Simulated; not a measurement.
# LaN: the cost of one run

Program: an electronic-structure code. Level of theory: DFT PBE, scalar-relativistic, plane waves, PAW. These are calculated values, not measurements.

### 1 The structure to begin with

It takes space group Pm-3m (No. 221, cubic). The conventional cell has a = 3.469 Å, b = 3.469 Å, c = 3.469 Å, α = 90.00°, β = 90.00°, γ = 90.00°. La (site symmetry m-3m) is surrounded by 8 N at 3.00 Å. N (site symmetry m-3m) has 8 La at 3.00 Å as nearest neighbours.

Coordinates:

```
La N
1.0
     3.46898    0.00000    0.00000
     0.00000    3.46898    0.00000
     0.00000    0.00000    3.46898
La N
1 1
Direct
  0.00000 0.00000 0.00000
  0.50000 0.50000 0.50000
```

Recipe of the guess: random cell by space group and Wyckoff sites (Pm-3m, No. 221). Lengths come from tabulated atomic sizes and are only a guess.

### 2 Probe: one point on a coarse mesh

input.yaml

```yaml
crystal:
  lattice:
    - [3.46898333, 0.0, 0.0]
    - [0.0, 3.46898333, 0.0]
    - [0.0, 0.0, 3.46898333]
  atoms:
    - { symbol: La, position: [0.0, 0.0, 0.0] }
    - { symbol: "N", position: [0.5, 0.5, 0.5] }
basis:
  ecutwfc: 420
kpoints:
  mp_grid: { grid: [6, 6, 6] }
hamiltonian:
  xc: pbe
scf:
  occupations: { method: gaussian, width: 0.1 }
  lower_state_search: "off"
output:
  forces: true
  stress: true
  eigenvalues: true
```

On the command line:

```console
$ dft run input.yaml --threads 1 --pin off --max-ram 2048MiB --backend cpu --events-out ev --progress --plain --runs-dir out
```

Q: Estimate wall time and peak memory on 1 thread of Arm Neoverse V1, shared host.

About 1.1 s, with a peak of 0.28 GiB.
